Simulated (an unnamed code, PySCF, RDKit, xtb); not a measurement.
# ZnSiSO: from the formula to a structure, part 2 of 2

Only the formula ZnSiSO is given. Aim: find the structure of lowest free energy at 298.15 K, then its properties.

xtb, the unnamed code and PySCF; isolated molecules.

## Step 13: Frequencies after a tight-binding relaxation (GFN2-xTB)

Input file start.xyz:

```xyz
4
c537
O     -1.155273     0.017445     1.007585
S      0.497475     0.059960    -1.478032
Si    -0.340811     1.211429     0.208576
Zn    -0.664061    -1.349024    -0.231699
```

Command:

```sh
$ xtb start.xyz --gfn 2 --ohess tight
```

Standard output (excerpt; [...] marks lines left out):

```text
* xtb version 6.7.1
[...]
          :  # basis functions                  28          :
[...]
          :  # electrons                        18          :
[...]
          :  Hamiltonian                  GFN2-xTB          :
[...]
          :  net charge                          0          :
          :  unpaired electrons                  0          :
[...]
   *** convergence criteria satisfied after 16 iterations ***
[...]
   *** GEOMETRY OPTIMIZATION CONVERGED AFTER 10 ITERATIONS ***
[...]
   *** convergence criteria satisfied after 3 iterations ***
[...]
         ::                     SUMMARY                     ::
         :::::::::::::::::::::::::::::::::::::::::::::::::::::
         :: total energy              -9.646174100612 Eh    ::
         :: gradient norm              0.000037024927 Eh/a0 ::
         :: HOMO-LUMO gap              1.210255574216 eV    ::
         ::.................................................::
         :: SCC energy                -9.679178961879 Eh    ::
         :: -> isotropic ES            0.081889374235 Eh    ::
         :: -> anisotropic ES          0.000491161590 Eh    ::
         :: -> anisotropic XC         -0.002120846549 Eh    ::
         :: -> dispersion             -0.003623826774 Eh    ::
         :: repulsion energy           0.033004861268 Eh    ::
         :: add. restraining           0.000000000000 Eh    ::
         :: total charge               0.000000000000 e     ::
         :::::::::::::::::::::::::::::::::::::::::::::::::::::
[...]
         9        2.0000           -0.3657094              -9.9515 (HOMO)
        10                         -0.3212332              -8.7412 (LUMO)
[...]
     #   Z          covCN         q      C6AA      α(0)
     1   8 O        1.477    -0.443    21.856     6.303
     2  16 S        1.556    -0.399   158.402    21.196
     3  14 Si       2.102     0.536   177.493    28.382
     4  30 Zn       2.173     0.306   121.483    21.531
[...]
molecular dipole:
                 x           y           z       tot (Debye)
 q only:       -0.246       0.542       0.569
   full:       -0.542      -0.387       0.679       2.418
molecular quadrupole (traceless):
[...]
          | TOTAL ENERGY               -9.646174100610 Eh   |
          | TOTAL ENTHALPY             -9.634465887198 Eh   |
          | TOTAL FREE ENERGY          -9.671658639724 Eh   |
          | GRADIENT NORM               0.000037013056 Eh/α |
[...]
```

## Step 14: Electronic excitations (TD-B3LYP/def2-SVPD)

An in-house driver calls PySCF's response routines at TD-B3LYP/def2-SVPD; it has no typed input.

Standard output:

```text
coarse grid: 25352 points
cycle   1  E = -2541.6791128638  dE =  1.975e-01  |g| = 1.087e+00  |ddm| = 2.925e+00
cycle   2  E = -2539.0683747951  dE =  2.611e+00  |g| = 3.085e+00  |ddm| = 4.080e+00
cycle   3  E = -2541.8009423008  dE = -2.733e+00  |g| = 6.705e-01  |ddm| = 3.417e+00
cycle   4  E = -2541.9045733953  dE = -1.036e-01  |g| = 2.928e-01  |ddm| = 1.211e+00
cycle   5  E = -2541.9262268599  dE = -2.165e-02  |g| = 9.198e-02  |ddm| = 5.304e-01
cycle   6  E = -2541.9289401495  dE = -2.713e-03  |g| = 3.484e-02  |ddm| = 2.308e-01
cycle   7  E = -2541.9294187216  dE = -4.786e-04  |g| = 1.249e-02  |ddm| = 8.147e-02
cycle   8  E = -2541.9294659387  dE = -4.722e-05  |g| = 4.029e-03  |ddm| = 1.960e-02
cycle   9  E = -2541.9294703999  dE = -4.461e-06  |g| = 5.373e-04  |ddm| = 6.109e-03
final grid: 47920 points
cycle  10  E = -2541.9294838413  dE =  8.116e-09  |g| = 6.060e-04  |ddm| = 1.789e-03
cycle  11  E = -2541.9294835958  dE =  2.455e-07  |g| = 9.909e-04  |ddm| = 2.497e-03
cycle  12  E = -2541.9294839559  dE = -3.601e-07  |g| = 2.975e-04  |ddm| = 1.779e-03
cycle  13  E = -2541.9294839746  dE = -1.871e-08  |g| = 7.143e-05  |ddm| = 2.976e-04
cycle  14  E = -2541.9294839757  dE = -1.089e-09  |g| = 1.169e-05  |ddm| = 7.642e-05
cycle  15  E = -2541.9294839757  dE = -2.456e-11  |g| = 4.615e-06  |ddm| = 2.056e-05
converged SCF energy = -2541.9294839757

Static polarisability (au): isotropic 86.858, principal 56.978 80.176 123.421

Singlet excitations
state   eV       nm        f      main configurations
  1   2.3740    522.3   0.05436   H->L 0.85, H-2->L 0.14
  2   2.4922    497.5   0.00094   H-1->L 1.00
  3   3.4899    355.3   0.13800   H-2->L 0.82, H->L 0.13
  4   3.9953    310.3   0.01396   H->L+1 0.96
  5   4.5384    273.2   0.00106   H-3->L 0.98
  6   4.6132    268.8   0.02157   H-1->L+1 0.81, H-4->L 0.16
  7   4.9917    248.4   0.00409   H-2->L+1 0.96
  8   5.0557    245.2   0.03627   H->L+2 0.98

Triplet excitations (Tamm-Dancoff, eV): 1.4736 2.2504 2.5890
```

The roots found:

| excited state | energy (eV) | strength |
| --- | --- | --- |
| 1 | 2.374 | 0.0544 |
| 2 | 2.492 | 0.0009 |
| 3 | 3.490 | 0.1380 |
| 4 | 3.995 | 0.0140 |
| 5 | 4.538 | 0.0011 |
| 6 | 4.613 | 0.0216 |
| 7 | 4.992 | 0.0041 |
| 8 | 5.056 | 0.0363 |

## Step 15: NMR shieldings (GIAO PBE0/pcSseg-1)

An in-house driver calls PySCF's response routines at GIAO PBE0/pcSseg-1; it has no typed input.

Standard output:

```text
coarse grid: 25352 points
cycle   1  E = -2541.2860508358  dE =  1.588e-01  |g| = 1.303e+00  |ddm| = 2.571e+00
cycle   2  E = -2539.6123260876  dE =  1.674e+00  |g| = 3.069e+00  |ddm| = 3.125e+00
cycle   3  E = -2541.4318200147  dE = -1.819e+00  |g| = 6.617e-01  |ddm| = 2.620e+00
cycle   4  E = -2541.5311348122  dE = -9.931e-02  |g| = 2.445e-01  |ddm| = 7.872e-01
cycle   5  E = -2541.5410247929  dE = -9.890e-03  |g| = 5.446e-02  |ddm| = 2.265e-01
cycle   6  E = -2541.5416967115  dE = -6.719e-04  |g| = 2.806e-02  |ddm| = 1.009e-01
cycle   7  E = -2541.5419017935  dE = -2.051e-04  |g| = 5.030e-03  |ddm| = 3.315e-02
cycle   8  E = -2541.5419056717  dE = -3.878e-06  |g| = 2.270e-03  |ddm| = 6.948e-03
final grid: 47920 points
cycle   9  E = -2541.5419295101  dE =  2.320e-06  |g| = 3.491e-03  |ddm| = 9.143e-03
cycle  10  E = -2541.5419223563  dE =  7.154e-06  |g| = 6.185e-03  |ddm| = 1.466e-02
cycle  11  E = -2541.5419334968  dE = -1.114e-05  |g| = 1.204e-03  |ddm| = 8.693e-03
cycle  12  E = -2541.5419336076  dE = -1.108e-07  |g| = 3.945e-05  |ddm| = 5.534e-04
cycle  13  E = -2541.5419336080  dE = -4.052e-10  |g| = 1.705e-05  |ddm| = 5.380e-05
converged SCF energy = -2541.5419336080

GIAO shielding tensors (ppm)
atom      isotropic    diamagn.    paramagn.     s11        s22        s33       span
  0 O     -161.799     394.135    -555.934   -407.812   -228.855    151.270    559.083
  1 S      -98.366    1058.866   -1157.232  -1038.558    -57.337    800.796   1839.354
  2 Si     151.438     876.789    -725.350   -143.051    269.665    327.701    470.752
  3 Zn    1875.313    2527.082    -651.769   1725.918   1781.810   2118.210    392.291
```

Isotropic shieldings (absolute, not shifts):

| atoms | shielding (ppm) |
| --- | --- |
| O1 | -161.8 |
| S2 | -98.4 |
| Si3 | 151.4 |
| Zn4 | 1875.3 |

## Step 16: The cation at the same geometry (PBE0/def2-TZVPD)

Input file input.yaml:

```yaml
crystal:
  periodic: [false, false, false]
  atoms:
    - {symbol: O, position_ang: [-1.155273, 0.017445, 1.007585]}
    - {symbol: S, position_ang: [0.497475, 0.059960, -1.478032]}
    - {symbol: Si, position_ang: [-0.340811, 1.211429, 0.208576]}
    - {symbol: Zn, position_ang: [-0.664061, -1.349024, -0.231699]}
basis:
  gaussian:
    orbitals: def2-TZVPD
total_charge: 1
magnetization:
  spin_polarized: true
  initial_magnetization: 1
hamiltonian:
  xc: pbe0
```

Command:

```sh
$ dft run input.yaml --threads 1 --pin off --max-ram 2610MiB --events-out events.jsonl --progress --plain --runs-dir runs
```

Standard output:

```text
Warning: RAYON_NUM_THREADS=1 ignored (pool sized by the plan → 1); use --threads N
[... 2 set-up lines as earlier in the session ...]
  parameter a = 0.25
  parameter kappa = 0.804
  parameter beta = 0.06672455060314922
  exchange = (1 - a)*pbe_x(kappa = kappa, mu = beta*pi^2/3) + a*exact_x
  correlation = pbe_c(beta = beta)
1332 factors; their error is unknown
mean field evaluation 1: about -69138.8203 eV, gradient 7.4e1 eV
mean field evaluation 2: about -68979.9365 eV, gradient 1.5e2 eV
mean field evaluation 4: about -69154.7023 eV, gradient 2.8e1 eV
mean field evaluation 8: about -69158.1227 eV, gradient 5.7e-1 eV
mean field evaluation 16: about -69158.2629 eV, gradient 1.7e-3 eV
mean field -69158.26294519 eV, -2541.5192860814 hartree, gradient 5.9e-5 eV, S^2 0.758199; 2 other end points of the search recorded, 0 dependent functions left out
reference -69158.26298485 eV, -2541.5192875389 hartree; 34, 33 occupied and 146, 147 virtual orbitals, 1332 factors
Total energy: -69158.26298485 eV, -2541.5192875389 hartree
```

It took 46 s on 1 thread of Intel Xeon at 2.50GHz (Skylake/Cascade Lake), shared host; peak memory 0.63 GiB.

Difference from the parent: 8.47 eV.

## Step 17: The anion at the same geometry (PBE0/def2-TZVPD)

Changes to input.yaml since step 16:

```diff
@@ -1 +1,4 @@
+basis:
+  gaussian:
+    orbitals: def2-TZVPD
 crystal:
@@ -7,6 +10,3 @@
     - {symbol: Zn, position_ang: [-0.664061, -1.349024, -0.231699]}
-basis:
-  gaussian:
-    orbitals: def2-TZVPD
-total_charge: 1
+total_charge: -1
 magnetization:
@@ -16 +16,3 @@
   xc: pbe0
+scf:
+  lower_state_search: off
```

Command:

```sh
$ dft run input.yaml --threads 1 --pin off --max-ram 2610MiB --events-out events.jsonl --progress --plain --runs-dir runs
```

Standard output (excerpt; [...] marks lines left out):

```text
Warning: RAYON_NUM_THREADS=1 ignored (pool sized by the plan → 1); use --threads N
[... 2 set-up lines as earlier in the session ...]
[...]
1332 factors; their error is unknown
[...]
mean field -69168.61127480 eV, -2541.8995801803 hartree, gradient 5.7e-6 eV, S^2 0.752759; 0 other end points of the search recorded, 0 dependent functions left out
reference -69168.61131093 eV, -2541.8995815080 hartree; 35, 34 occupied and 145, 146 virtual orbitals, 1332 factors
Total energy: -69168.61131093 eV, -2541.8995815080 hartree
Checks for a lower state left out: stability, starts, cluster_reference, orbital_swaps, neighbouring_geometries, increment
```

Run time: 22 s. Hardware: 1 thread of Intel Xeon at 2.50GHz (Skylake/Cascade Lake), shared host; peak memory 0.55 GiB.

Parent less the species with the added electron: 1.87 eV.

## Step 18: The triplet at the same geometry (PBE0/def2-TZVPD)

Input file input.yaml:

```yaml
crystal:
  periodic: [false, false, false]
  atoms:
    - {symbol: O, position_ang: [-1.155273, 0.017445, 1.007585]}
    - {symbol: S, position_ang: [0.497475, 0.059960, -1.478032]}
    - {symbol: Si, position_ang: [-0.340811, 1.211429, 0.208576]}
    - {symbol: Zn, position_ang: [-0.664061, -1.349024, -0.231699]}
basis:
  gaussian:
    orbitals: def2-TZVPD
total_charge: 0
magnetization:
  spin_polarized: true
  initial_magnetization: 2
hamiltonian:
  xc: pbe0
```

Command:

```sh
$ dft run input.yaml --threads 1 --pin off --max-ram 2610MiB --events-out events.jsonl --progress --plain --runs-dir runs
```

Standard output (excerpt; [...] marks lines left out):

```text
Warning: RAYON_NUM_THREADS=1 ignored (pool sized by the plan → 1); use --threads N
[... 7 set-up lines as earlier in the session ...]
1332 factors; their error is unknown
mean field evaluation 1: about -69156.2626 eV, gradient 5.0e1 eV
mean field evaluation 2: about -69069.7030 eV, gradient 1.3e2 eV
mean field evaluation 4: about -69163.8948 eV, gradient 1.9e1 eV
mean field evaluation 8: about -69164.9196 eV, gradient 3.0e-1 eV
mean field evaluation 16: about -69165.0577 eV, gradient 1.2e-3 eV
mean field evaluation 32: about -69164.8797 eV, gradient 1.2e0 eV
mean field -69165.05774392 eV, -2541.7689903291 hartree, gradient 2.3e-5 eV, S^2 2.011257; 7 other end points of the search recorded, 0 dependent functions left out
reference -69165.05778249 eV, -2541.7689917467 hartree; 35, 33 occupied and 145, 147 virtual orbitals, 1332 factors
Total energy: -69165.05778249 eV, -2541.7689917467 hartree
```

Wall time 82 s (1 thread of Intel Xeon at 2.50GHz (Skylake/Cascade Lake), shared host); peak memory 0.67 GiB.

It lies 1.68 eV above the singlet.

## Step 19: Stability of the closed-shell solution (PBE0/def2-SVP)

Input file input.py:

```python
from pyscf import gto, dft

molecule = gto.M(
    atom='''
O     -1.155273     0.017445     1.007585
S      0.497475     0.059960    -1.478032
Si    -0.340811     1.211429     0.208576
Zn    -0.664061    -1.349024    -0.231699
''',
    max_memory=1860,
    charge=0,
    verbose=3,
    basis='def2-svp',
)

mf = dft.RKS(molecule)
mf.xc = 'pbe0'
mf = mf.density_fit(auxbasis='def2-universal-jkfit')
mf.max_cycle = 100
mf.grids.level = 3
mf.kernel()
if not mf.converged:
    mf = mf.newton().run(mf.mo_coeff, mf.mo_occ)

e_final = mf.e_tot
print('E(%s) = %.9f' % ('PBE0', e_final))
mo_i, mo_e, stable_i, stable_e = mf.stability(internal=True, external=True, return_status=True)
print('stable: internal', stable_i, 'external', stable_e)
```

Command:

```sh
$ OMP_NUM_THREADS=1 python input.py
```

Standard output:

```text
converged SCF energy = -2541.236250189
E(PBE0) = -2541.236250189
<class 'pyscf.df.df_jk.DFRKS'> wavefunction is stable in the internal stability analysis
<class 'pyscf.df.df_jk.DFRKS'> wavefunction is stable in the real -> complex stability analysis
<class 'pyscf.df.df_jk.DFRKS'> wavefunction is stable in the RHF/RKS -> UHF/UKS stability analysis
stable: internal True external True
```

## Step 20: Results

This closing draws on all 2 parts.

| quantity | value |
| --- | --- |
| lowest structure found | [O]1[Si][S][Zn]1 ‡, singlet, Cs |
| next finalist | [O][Si]([S])[Zn] ‡, singlet, 16.6 kcal/mol higher in G |
| share at equilibrium, among the finalists | 100.0 % |
| funnel | 25 starts, 8 minima at GFN2-xTB, 8 screening runs, 3 relaxed, 3 ranked |
| harmonic wavenumbers, lowest and highest (PBE0-D3(BJ)/pcseg-1) | 203 and 852 cm⁻¹ |
| rotational constants, same geometry | 0.1505, 0.1138, 0.06478 cm⁻¹ |
| dipole moment (PBE0/def2-TZVPD) | 3.41 D |
| HOMO energy (PBE0/def2-TZVPD) | -6.65 eV |
| LUMO energy (PBE0/def2-TZVPD) | -3.50 eV |
| HOMO–LUMO gap (PBE0/def2-TZVPD) | 3.14 eV |
| lowest excitation (TD-B3LYP/def2-SVPD) | 2.37 eV (f = 0.054) |
| strongest of the states computed, same level | 3.49 eV (f = 0.138) |
| lowest triplet excitation, same level, Tamm-Dancoff | 1.47 eV |
| vertical ionisation energy | 8.47 eV |
| vertical electron affinity | 1.87 eV |
| vertical triplet less singlet | +1.68 eV |

What this shows: The search ends on `[O]1[Si][S][Zn]1` ‡. The margin of 16.6 kcal/mol over the next finalist is beyond the usual error of the last level; it says nothing of structures that weren't ranked. r2SCAN-D4/def2-SVP already puts its bonding pattern lowest among the structures in one piece. A large T1 diagnostic among the finalists warns that one reference determinant may not suffice. It concerns: the winner. Lowest found is not proven lowest: the search is finite, and each finalist counts with one conformer.

‡ marks the bonded skeleton alone, with all bonds drawn single: no Lewis structure was assigned that passes a check against the bond lengths.
